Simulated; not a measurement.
# TiMo: one candidate structure, part 3 of 3

Where does TiMo go from the start given, TmNi type (Pnma, No. 62)?

DFT PBE, scalar-relativistic, plane waves, PAW.

### Step 4. Full relaxation

input.yaml

```yaml
crystal:
  lattice:
    - [5.3979590549, 0.0, 0.0]
    - [0.0, 4.7727742772, 0.0]
    - [0.0, 0.0, 5.0397809487]
  atoms:
    - { symbol: Ti, position: [0.1101359128, 0.25, 0.1273666554] }
    - { symbol: Ti, position: [0.3898640872, 0.75, 0.6273666554] }
    - { symbol: Ti, position: [0.6101359128, 0.25, 0.3726333446] }
    - { symbol: Ti, position: [0.8898640872, 0.75, 0.8726333446] }
    - { symbol: Mo, position: [0.1180370041, 0.25, 0.6235880471] }
    - { symbol: Mo, position: [0.3819629959, 0.75, 0.1235880471] }
    - { symbol: Mo, position: [0.6180370041, 0.25, 0.8764119529] }
    - { symbol: Mo, position: [0.8819629959, 0.75, 0.3764119529] }
basis:
  ecutwfc: 420
kpoints:
  mp_grid: { grid: [8, 8, 8] }
hamiltonian:
  xc: pbe
scf:
  occupations: { method: gaussian, width: 0.1 }
output:
  forces: true
  stress: true
  eigenvalues: true
relax:
  adjacent_minimum: "off"
  f_tol: 0.01
  max_steps: 80
  cell: { stress_tol: 0.05 }
```

Output:

```text
Warning: RAYON_NUM_THREADS=1 ignored (pool sized by the plan → 1); use --threads N
Engine: dft, aarch64-unknown-linux-gnu
Pseudopotentials: kind: paw
Pseudopotential: Ti, paw, valence charge 12, recommended cutoff 420 eV (normal), Ti.paw
Pseudopotential: Mo, paw, valence charge 14, recommended cutoff 420 eV (normal), Mo.paw
Functional definition: PBE
  parameter kappa = 0.804
  parameter beta = 0.06672455060314922
  exchange = pbe_x(kappa = kappa, mu = beta*pi^2/3)
  correlation = pbe_c(beta = beta)
Crystal: 8 atoms, lattice volume = 129.841 Å³
Basis set: ecut = 420 eV, 2517 PW (Γ), exchange–correlation on 80×64×72 points (8 copies of the dense FFT grid, shifted against one another)
Bands: 63, of which v1, the nominal top of the filled ones, is band 52 counted from 1 (51 counted from 0)
Symmetry: 8 space group operations
Space group: Pnma (ITA 62), of the structure as read, at distance tolerance 5.1e-5 Å
k-points: 125 of 512
Non-local potential: Ti, projectors of the file, l = 0: 3, l = 1: 2, l = 2: 3, l = 3: 1
Non-local potential: Mo, projectors of the file, l = 0: 3, l = 1: 2, l = 2: 2, l = 3: 1
PAW form: soft (Blöchl's): semilocal exchange-correlation on the pseudo side does not see the compensation charge
PAW one-centre angular grid: Ti, 590 points (default); XC on 64 Gauss nodes
PAW one-centre angular grid: Mo, 590 points (default); XC on 64 Gauss nodes
Initial density: superposition of atomic densities (neutral atoms: chi_scale 0, normalization atom), corrected by the library's trained network
Initial wavefunctions: pseudopotential atomic-orbital guess
Functional: x = pbe(κ = 0.804, μ = 0.2195149727645171), c = pbe(β = 0.06672455060314922)
SCF iter   1: F=—  HF=-29822.183239 eV  |F-HF|=—  |Δ(HF+E_count)|=         —  Δρ=7.34e-3  dr2=1.01e-1  ethr=1.77e-3  ⟨swp⟩=5.5  Hψ=26413  notcnv=0
preconditioner: auto → Kerker (q_TF=auto, 2.629 Å⁻¹)  [metal: Δε(μ)=0.005 eV  Ē_g=3.318 eV  σ=0.100 eV  W_gap=0.03  n_scr=30 (ndim 8)  ℏωp=20.6 eV  f_vac=0.000  D(μ)=8.22/eV (n_scr^D=80)]
SCF iter   2: F=—  HF=-29822.177535 eV  |F-HF|=—  |Δ(HF+E_count)|=   5.70e-3  Δρ=3.46e-3  dr2=1.69e-2  ethr=9.70e-5  ⟨swp⟩=1.1  Hψ=9140  notcnv=0
SCF iter   3: F=—  HF=-29822.175445 eV  |F-HF|=—  |Δ(HF+E_count)|=   2.09e-3  Δρ=8.70e-4  dr2=8.62e-4  ethr=1.62e-5  ⟨swp⟩=2.1  Hψ=8764  notcnv=0
SCF iter   4: F=—  HF=-29822.175367 eV  |F-HF|=—  |Δ(HF+E_count)|=   7.80e-5  Δρ=1.28e-4  dr2=1.67e-5  ethr=8.28e-7  ⟨swp⟩=2.4  Hψ=10682  notcnv=0
SCF iter   5: F=—  HF=-29822.175685 eV  |F-HF|=—  |Δ(HF+E_count)|=   3.18e-4  Δρ=2.95e-5  dr2=9.17e-7  ethr=1.61e-8  ⟨swp⟩=3.0  Hψ=14179  notcnv=0
SCF iter   6: F=-29822.175685 eV  HF=-29822.175685 eV  |F-HF|=1.71e-8  |Δ(HF+E_count)|=   1.93e-8  Δρ=6.85e-6  dr2=4.43e-8  ethr=9.62e-11  ⟨swp⟩=9.8  Hψ=30415  notcnv=0
SCF 1 converged in 6 iterations: F = -29822.175685 eV  dr2 = 4.43e-8
relax step   1: F+E_penalty+E_count = -29822.17568467 eV  Δ(F+E_penalty+E_count) = +0.000e0 eV  max|allowed force component| = 5.756e-2 eV/Å  Δτ_max = 0.0000 Å  P = +0.113 GPa  Ω = 129.841 Å³  (6 SCF iters, dr2 threshold 1.00e-7 eV, accepted)
Crystal: 8 atoms, lattice volume = 129.472 Å³
Basis set: ecut = 420 eV, 2511 PW (Γ), exchange–correlation on 80×64×72 points (8 copies of the dense FFT grid, shifted against one another)
Initial density: handed on by an earlier stage of this run
Initial wavefunctions: those handed on with the density
iter 1 solved again at ethr=5.03e-6 eV; its pass at ethr=3.10e-3 eV (dr2=5.23e-3 eV) is discarded
SCF iter   1: F=—  HF=-29822.182096 eV  |F-HF|=—  |Δ(HF+E_count)|=         —  Δρ=2.21e-3  dr2=5.09e-3  ethr=5.03e-6  ⟨swp⟩=1.8  Hψ=37463  notcnv=0
preconditioner: auto → Kerker (q_TF=auto, 2.630 Å⁻¹)  [metal: Δε(μ)=0.007 eV  Ē_g=3.304 eV  σ=0.100 eV  W_gap=0.04  n_scr=30 (ndim 8)  ℏωp=20.6 eV  f_vac=0.000  D(μ)=8.33/eV (n_scr^D=80)]
SCF iter   2: F=—  HF=-29822.181382 eV  |F-HF|=—  |Δ(HF+E_count)|=   7.14e-4  Δρ=1.25e-3  dr2=1.40e-3  ethr=4.90e-6  ⟨swp⟩=1.0  Hψ=7875  notcnv=0
SCF iter   3: F=—  HF=-29822.181120 eV  |F-HF|=—  |Δ(HF+E_count)|=   2.62e-4  Δρ=2.04e-4  dr2=4.05e-5  ethr=1.35e-6  ⟨swp⟩=2.6  Hψ=12097  notcnv=0
SCF iter   4: F=—  HF=-29822.181416 eV  |F-HF|=—  |Δ(HF+E_count)|=   2.97e-4  Δρ=3.86e-5  dr2=1.22e-6  ethr=3.89e-8  ⟨swp⟩=2.4  Hψ=12296  notcnv=0
iter 5 did not close the SCF: its close was put off for the readings that it lacked (scf_convergence_deferred on its scf_iter line)
SCF iter   5: F=-29822.181416 eV  HF=-29822.181417 eV  |F-HF|=3.64e-8  |Δ(HF+E_count)|=   1.55e-7  Δρ=8.70e-6  dr2=7.53e-8  ethr=1.18e-9  ⟨swp⟩=2.4  Hψ=11844  notcnv=0
SCF iter   6: F=-29822.181417 eV  HF=-29822.181417 eV  |F-HF|=5.06e-10  |Δ(HF+E_count)|=   5.92e-9  Δρ=1.40e-6  dr2=1.89e-9  ethr=7.24e-11  ⟨swp⟩=3.5  Hψ=25369  notcnv=0
SCF 2 converged in 6 iterations: F = -29822.181417 eV  dr2 = 1.89e-9
relax step   2: F+E_penalty+E_count = -29822.18141651 eV  Δ(F+E_penalty+E_count) = -5.732e-3 eV  max|allowed force component| = 2.028e-2 eV/Å  Δτ_max = 0.0148 Å  P = +0.479 GPa  Ω = 129.472 Å³  energy of the carried Pulay correction = +7.368e-5 eV  (6 SCF iters, dr2 threshold 8.00e-7 eV, accepted)
Crystal: 8 atoms, lattice volume = 130.057 Å³
iter 1 solved again at ethr=1.63e-6 eV; its pass at ethr=3.10e-3 eV (dr2=1.70e-3 eV) is discarded
SCF iter   1: F=—  HF=-29822.182379 eV  |F-HF|=—  |Δ(HF+E_count)|=         —  Δρ=1.22e-3  dr2=1.88e-3  ethr=1.63e-6  ⟨swp⟩=2.1  Hψ=36057  notcnv=0
preconditioner: auto → Kerker (q_TF=auto, 2.628 Å⁻¹)  [metal: Δε(μ)=0.003 eV  Ē_g=3.284 eV  σ=0.100 eV  W_gap=0.01  n_scr=30 (ndim 8)  ℏωp=20.6 eV  f_vac=0.000  D(μ)=8.19/eV (n_scr^D=80)]
SCF iter   2: F=—  HF=-29822.182173 eV  |F-HF|=—  |Δ(HF+E_count)|=   2.06e-4  Δρ=6.47e-4  dr2=4.10e-4  ethr=1.63e-6  ⟨swp⟩=1.1  Hψ=7888  notcnv=0
SCF iter   3: F=—  HF=-29822.182383 eV  |F-HF|=—  |Δ(HF+E_count)|=   2.10e-4  Δρ=1.61e-4  dr2=3.81e-5  ethr=3.94e-7  ⟨swp⟩=1.3  Hψ=8869  notcnv=0
SCF iter   4: F=—  HF=-29822.182377 eV  |F-HF|=—  |Δ(HF+E_count)|=   5.89e-6  Δρ=2.84e-5  dr2=8.02e-7  ethr=3.66e-8  ⟨swp⟩=2.0  Hψ=9725  notcnv=0
iter 5 did not close the SCF: its close was put off for the readings that it lacked (scf_convergence_deferred on its scf_iter line)
SCF iter   5: F=-29822.182377 eV  HF=-29822.182377 eV  |F-HF|=1.88e-8  |Δ(HF+E_count)|=   3.00e-8  Δρ=6.68e-6  dr2=4.03e-8  ethr=7.71e-10  ⟨swp⟩=2.2  Hψ=11867  notcnv=0
SCF iter   6: F=-29822.182377 eV  HF=-29822.182377 eV  |F-HF|=1.00e-9  |Δ(HF+E_count)|=   6.02e-9  Δρ=1.15e-6  dr2=1.88e-9  ethr=3.88e-11  ⟨swp⟩=2.1  Hψ=24305  notcnv=0
SCF 3 converged in 6 iterations: F = -29822.182377 eV  dr2 = 1.88e-9
relax step   3: F+E_penalty+E_count = -29822.18237704 eV  Δ(F+E_penalty+E_count) = -9.605e-4 eV  max|allowed force component| = 1.516e-2 eV/Å  Δτ_max = 0.0066 Å  P = -0.342 GPa  Ω = 130.057 Å³  energy of the carried Pulay correction = -4.301e-5 eV  (6 SCF iters, dr2 threshold 8.00e-7 eV, accepted)
[... 13 lines left out ...]
relax step   4: F+E_penalty+E_count = -29822.18281031 eV  Δ(F+E_penalty+E_count) = -4.333e-4 eV  max|allowed force component| = 9.408e-3 eV/Å  Δτ_max = 0.0034 Å  P = +0.057 GPa  Ω = 129.748 Å³  energy of the carried Pulay correction = +1.857e-5 eV  (6 SCF iters, dr2 threshold 4.47e-7 eV, accepted)
[... 12 lines left out ...]
relax step   5: F+E_penalty+E_count = -29822.18287580 eV  Δ(F+E_penalty+E_count) = -6.549e-5 eV  max|allowed force component| = 3.253e-3 eV/Å  Δτ_max = 0.0020 Å  P = +0.015 GPa  Ω = 129.783 Å³  energy of the carried Pulay correction = +1.153e-5 eV  (6 SCF iters, dr2 threshold 3.68e-8 eV, accepted)
Basis set: ecut = 420 eV, 2511 PW (Γ), exchange–correlation on 72×64×72 points (8 copies of the dense FFT grid, shifted against one another)
Initial wavefunctions: pseudopotential atomic-orbital guess (no wavefunctions were taken with the density)
iter 1 solved again at ethr=4.89e-7 eV; its pass at ethr=3.10e-3 eV (dr2=5.08e-4 eV) is discarded
SCF iter   1: F=—  HF=-29822.182481 eV  |F-HF|=—  |Δ(HF+E_count)|=         —  Δρ=7.27e-5  dr2=1.78e-7  ethr=4.89e-7  ⟨swp⟩=3.2  Hψ=45387  notcnv=0
eigensolver tolerance schedule: the retry pair's looser diagonalisation over-reported the residual by 2854.32 of it (diagonalisation noise at 0.82 of the residual, at the tolerance the schedule requests for it); recorded, not acted on — ethr = c·dr2/N_el stays at c = 1.0e-1
preconditioner: auto → Kerker (q_TF=auto, 2.629 Å⁻¹)  [metal: Δε(μ)=0.005 eV  Ē_g=3.289 eV  σ=0.100 eV  W_gap=0.03  n_scr=30 (ndim 8)  ℏωp=20.6 eV  f_vac=0.000  D(μ)=8.27/eV (n_scr^D=80)]
SCF iter   2: F=—  HF=-29822.182867 eV  |F-HF|=—  |Δ(HF+E_count)|=   3.85e-4  Δρ=3.69e-5  dr2=4.56e-8  ethr=1.71e-10  ⟨swp⟩=2.0  Hψ=13475  notcnv=0
SCF iter   3: F=—  HF=-29822.182870 eV  |F-HF|=—  |Δ(HF+E_count)|=   3.52e-6  Δρ=1.63e-6  dr2=1.56e-9  ethr=4.38e-11  ⟨swp⟩=1.0  Hψ=7877  notcnv=0
SCF iter   4: F=—  HF=-29822.182870 eV  |F-HF|=—  |Δ(HF+E_count)|=   4.04e-9  Δρ=4.09e-7  dr2=1.40e-10  ethr=1.50e-12  ⟨swp⟩=2.1  Hψ=9068  notcnv=0
iter 5 did not close the SCF: its close was put off for the readings that it lacked (scf_convergence_deferred on its scf_iter line)
SCF iter   5: F=-29822.182870 eV  HF=-29822.182870 eV  |F-HF|=3.64e-12  |Δ(HF+E_count)|=  4.00e-11  Δρ=7.28e-8  dr2=2.92e-12  ethr=1.00e-12  ⟨swp⟩=1.0  Hψ=7875  notcnv=0
iter 6 did not close the SCF: its close was put off for the readings that it lacked (scf_convergence_deferred on its scf_iter line)
SCF iter   6: F=-29822.182870 eV  HF=-29822.182870 eV  |F-HF|=7.28e-12  |Δ(HF+E_count)|=  3.64e-12  Δρ=2.30e-8  dr2=3.09e-13  ethr=1.00e-12  ⟨swp⟩=1.0  Hψ=7875  notcnv=0
iter 7 did not close the SCF: its close was put off for the readings that it lacked (scf_convergence_deferred on its scf_iter line)
SCF iter   7: F=-29822.182870 eV  HF=-29822.182870 eV  |F-HF|=0.00e0  |Δ(HF+E_count)|=    0.00e0  Δρ=6.04e-9  dr2=3.72e-14  ethr=1.00e-12  ⟨swp⟩=1.0  Hψ=7875  notcnv=0
iter 8 did not close the SCF: its close was put off for the readings that it lacked (scf_convergence_deferred on its scf_iter line)
SCF iter   8: F=-29822.182870 eV  HF=-29822.182870 eV  |F-HF|=0.00e0  |Δ(HF+E_count)|=  7.28e-12  Δρ=9.33e-10  dr2=5.96e-16  ethr=1.00e-12  ⟨swp⟩=1.0  Hψ=7875  notcnv=0
SCF iter   9: F=-29822.182870 eV  HF=-29822.182870 eV  |F-HF|=3.64e-12  |Δ(HF+E_count)|=  3.64e-12  Δρ=3.60e-10  dr2=7.83e-17  ethr=1.00e-12  ⟨swp⟩=1.4  Hψ=16846  notcnv=0
SCF 6 converged in 9 iterations: F = -29822.182870 eV  dr2 = 7.83e-17
relax step   6: F+E_penalty+E_count = -29822.18287030 eV  Δ(F+E_penalty+E_count) = +5.499e-6 eV  max|allowed force component| = 3.250e-3 eV/Å  Δτ_max = 0.0000 Å  P = +0.015 GPa  Ω = 129.783 Å³  stress off target by 4.19e-2 GPa  SCF on the basis re-selected at this cell (its energy is not comparable with the rows above)  (9 SCF iters)
basis re-selected at this cell: Δ(F+E_penalty+E_count) = +5.499e-6 eV, ΔP = +0.000 GPa vs the last step (what re-selecting the basis moved, of the pressure what is left beyond the Pulay correction that the steps carried, after the strain that the cell walked since its last selection, with what the two solves' SCF thresholds leave and, on support functions, any second-order correction that the steps lacked; it is no measure of the basis error at this ecutwfc). The dense FFT grid was sized anew with the basis: this SCF ran on 36×32×36 points, the steps before it on 40×32×36, so part of this shift can come from that change (see relax.cell in the input reference). This SCF's stress stands 4.19e-2 GPa from its target on what of the cell is left free (relax.cell.stress_tol is 5.00e-2 GPa) and its largest allowed force component is 3.25e-3 eV/Å (relax.f_tol is 1.00e-2 eV/Å): within both
SCF converged after 9 iterations
Free energy (F): -29822.182870 eV
Harris-Foulkes:  -29822.182870 eV  (|F-HF|=3.64e-12)
Internal energy: -29822.141542 eV  (E = F + TS)
E sigma→0 (E₀):  -29822.162206 eV
Entropy (-TS):   -0.041328 eV (-5.166 meV/atom)
Fermi energy:    17.034694 eV
--- Per-component energies (eV) ---
  E_band       = -860.769110
  E_kinetic    = 2860.389710
  E_local      = -6454.812862  (includes V_loc(G=0)·N_el)
  E_nonlocal   = 606.847709
  E_hartree    = 2397.034871
  E_xc         = -1124.842609
  E_vxc        = -1405.215943  (∫ρ·V_xc dr)
  E_paw        = -16997.246588  (= ΣΔE_a)
  E_vpaw       = -1262.048115  (= ΣTr[D̂ρ^β])
  E_aug_tail   = 0.000648  (compensation charges beyond the density's cutoff)
  E_ewald      = -11109.512421
  E_smearing   = -0.041328  (= −TS)
  E_closure    = -0.000000  (closes the sum)
  Σ components = -29822.182870   (vs F -29822.182870, Δ=0.00e0)
--- Forces (eV/Å), atoms counted from 1 ---
  atom   1  Ti     0.00000333     0.00000000     0.00241314
  atom   2  Ti    -0.00000333     0.00000000     0.00241314
  atom   3  Ti     0.00000333     0.00000000    -0.00241314
  atom   4  Ti    -0.00000333    -0.00000000    -0.00241314
  atom   5  Mo    -0.00026678    -0.00000000    -0.00324987
  atom   6  Mo     0.00026678    -0.00000000    -0.00324987
  atom   7  Mo    -0.00026678     0.00000000     0.00324987
  atom   8  Mo     0.00026678     0.00000000     0.00324987
  max |Σ_I F_I| component: 2.43e-17 eV/Å
--- Stress (GPa, compression-positive) ---
        0.027921       0.000000      -0.000000
        0.000000      -0.023369      -0.000000
       -0.000000      -0.000000       0.041906
  P = ⅓ Tr σ = 0.0155 GPa (0.155 kbar)
--- Band table (eV; the first three rows and the last of 125) ---
  k-point 0: bands = ["-43.4076", "-43.3589", "-43.3568", "-43.3232", "-39.4748", "-39.4468", "-39.4466", "-39.4129", "-17.7550", "-17.7522", "-17.7476", "-17.7125", "-17.6945", "-17.6644", "-17.5995", "-17.5798", "-17.4053", "-17.3795", "-17.3157", "-17.2752", "-15.8454", "-15.8429", "-15.8065", "-15.7832", "-15.6559", "-15.6511", "-15.6386", "-15.5857", "-15.5256", "-15.4591", "-15.4584", "-15.4323", "10.6618", "13.2695", "13.8160", "13.9061", "13.9346", "14.2608", "14.5271", "14.6565", "14.7156", "14.8153", "14.9249", "15.3755", "15.3994", "15.6095", "15.7409", "15.8862", "16.0051", "16.0984", "16.2915", "16.5965", "17.0573", "17.5158", "17.5807", "17.7676", "17.8402", "17.9384", "18.0280", "18.9254", "19.2550", "19.2977", "19.3114"]
  k-point 1: bands = ["-43.4061", "-43.3656", "-43.3502", "-43.3236", "-39.4752", "-39.4543", "-39.4402", "-39.4140", "-17.7409", "-17.7402", "-17.7099", "-17.7051", "-17.6630", "-17.6567", "-17.5858", "-17.5821", "-17.4039", "-17.3800", "-17.3166", "-17.2783", "-15.8465", "-15.8429", "-15.8125", "-15.7881", "-15.6547", "-15.6499", "-15.6398", "-15.5872", "-15.5528", "-15.4951", "-15.4929", "-15.4699", "10.7820", "13.3691", "13.9624", "13.9708", "14.0279", "14.3114", "14.4817", "14.7025", "14.7070", "14.7514", "15.0488", "15.1451", "15.4354", "15.6967", "15.7169", "15.9926", "16.0195", "16.2914", "16.4036", "16.8061", "16.8540", "17.4719", "17.5188", "17.6874", "17.6997", "18.0568", "18.1611", "18.7616", "19.0444", "19.1305", "19.1826"]
  k-point 2: bands = ["-43.4019", "-43.3732", "-43.3429", "-43.3248", "-39.4758", "-39.4621", "-39.4348", "-39.4171", "-17.7220", "-17.6975", "-17.6871", "-17.6307", "-17.6104", "-17.6031", "-17.5919", "-17.5305", "-17.4000", "-17.3816", "-17.3182", "-17.2863", "-15.8493", "-15.8419", "-15.8280", "-15.8006", "-15.6682", "-15.6518", "-15.6473", "-15.6080", "-15.5970", "-15.5842", "-15.5664", "-15.5623", "11.1282", "13.6414", "13.8829", "14.1198", "14.2929", "14.3829", "14.4580", "14.6658", "14.7348", "14.8698", "15.1429", "15.3714", "15.5455", "15.6667", "15.9795", "15.9915", "16.3836", "16.4947", "16.5593", "16.5956", "17.1198", "17.1611", "17.5390", "17.5949", "17.7387", "18.0727", "18.3723", "18.4724", "18.6985", "18.7310", "18.7823"]
  k-point 124: bands = ["-43.3594", "-43.3594", "-43.3594", "-43.3594", "-39.4504", "-39.4504", "-39.4504", "-39.4504", "-17.6491", "-17.6491", "-17.6491", "-17.6491", "-17.4930", "-17.4930", "-17.4930", "-17.4930", "-17.3470", "-17.3470", "-17.3470", "-17.3470", "-15.8386", "-15.8386", "-15.8386", "-15.8386", "-15.7186", "-15.7186", "-15.7186", "-15.7186", "-15.6445", "-15.6445", "-15.6445", "-15.6445", "13.8111", "13.8111", "13.8111", "13.8111", "14.2191", "14.2191", "14.2191", "14.2191", "15.1462", "15.1462", "15.1462", "15.1462", "15.8655", "15.8655", "15.8655", "15.8655", "16.6448", "16.6448", "16.6448", "16.6448", "17.6773", "17.6773", "17.6773", "17.6773", "18.2438", "18.2438", "18.2438", "18.2438", "18.7904", "18.7904", "18.7904"]
--- Relaxed structure (5 steps of the walk, 5 accepted, 1 SCFs on fresh bases) ---
  F+E_penalty+E_count = -29822.18287030 eV   max|allowed force component| = 3.250e-3 eV/Å   (the final SCF, on the basis selected at the relaxed cell)
  cell:  # Å, volume = 129.7832 Å³
    - [5.368068263467252, -3.798141025053312e-33, -3.4087387567844907e-19]
    - [-3.4943902177762344e-33, 4.76540191516785, 2.269084556997555e-33]
    - [-3.1825540858712627e-19, 2.396025551842047e-33, 5.073421535622946]
  atoms:
    - { symbol: Ti, position: [0.11009765937981987, 0.25000000000000006, 0.12740180406547877] }
    - { symbol: Ti, position: [0.38990234062018014, 0.75, 0.627401804065479] }
    - { symbol: Ti, position: [0.61009765937982, 0.25000000000000006, 0.37259819593452126] }
    - { symbol: Ti, position: [0.8899023406201801, 0.75, 0.872598195934521] }
    - { symbol: Mo, position: [0.1214379614559498, 0.25000000000000006, 0.6230585703819241] }
    - { symbol: Mo, position: [0.3785620385440503, 0.75, 0.12305857038192397] }
    - { symbol: Mo, position: [0.6214379614559498, 0.25000000000000006, 0.8769414296180759] }
    - { symbol: Mo, position: [0.8785620385440503, 0.75, 0.3769414296180761] }
```

Run time: 5 min. Hardware: 1 thread of an Arm CPU, shared host; peak memory 0.91 GiB.

The steps of the relaxation:

```csv
step,E - E(step 1) (eV/cell),largest force component (eV/Å),pressure (GPa),volume (Å³)
1,0.0000,0.0576,0.11,129.84
2,-0.0057,0.0203,0.48,129.47
3,-0.0067,0.0152,-0.34,130.06
4,-0.0071,0.0094,0.06,129.75
5,-0.0072,0.0033,0.02,129.78
6,-0.0072,0.0032,0.02,129.78
```

Step 1 is the start. Step 6 repeats the geometry before it on a plane-wave basis chosen anew for that cell, so its energy need not be comparable with the rows above.

|  | before | after | change |
| --- | --- | --- | --- |
| a (Å) | 5.398 | 5.368 | -0.6 % |
| b (Å) | 4.773 | 4.765 | -0.2 % |
| c (Å) | 5.040 | 5.073 | +0.7 % |
| volume (Å³/atom) | 16.23 | 16.22 | 0.0 % |
| shortest distance (Å) | 2.501 | 2.515 | +0.6 % |
| space group (0.01 Å) | Pnma | Pnma | same |

Forces and stress were held to the start's 8 operations: a distortion of lower symmetry was not tested.

### Step 5. Results

This closing draws on all 3 parts. Changes of volume or cell count from the first structure of part 1.

Formation energies count from the elements, computed with the same settings in runs not shown here.

| quantity | value |
| --- | --- |
| cell | a = 5.368 Å, b = 4.765 Å, c = 5.073 Å, α = 90.00°, β = 90.00°, γ = 90.00° |
| space group | Pnma (No. 62) |
| volume | 16.22 Å³/atom |
| gap on the mesh | none (metal) |
| formation energy from the elements | +0.075 eV/atom |

The space group stayed Pnma, and from the first guess the volume went from 16.94 to 16.22 Å³/atom. The formation energy of +0.07 eV/atom is positive, so the elements lie lower than this structure; another structure of the compound can lie lower.
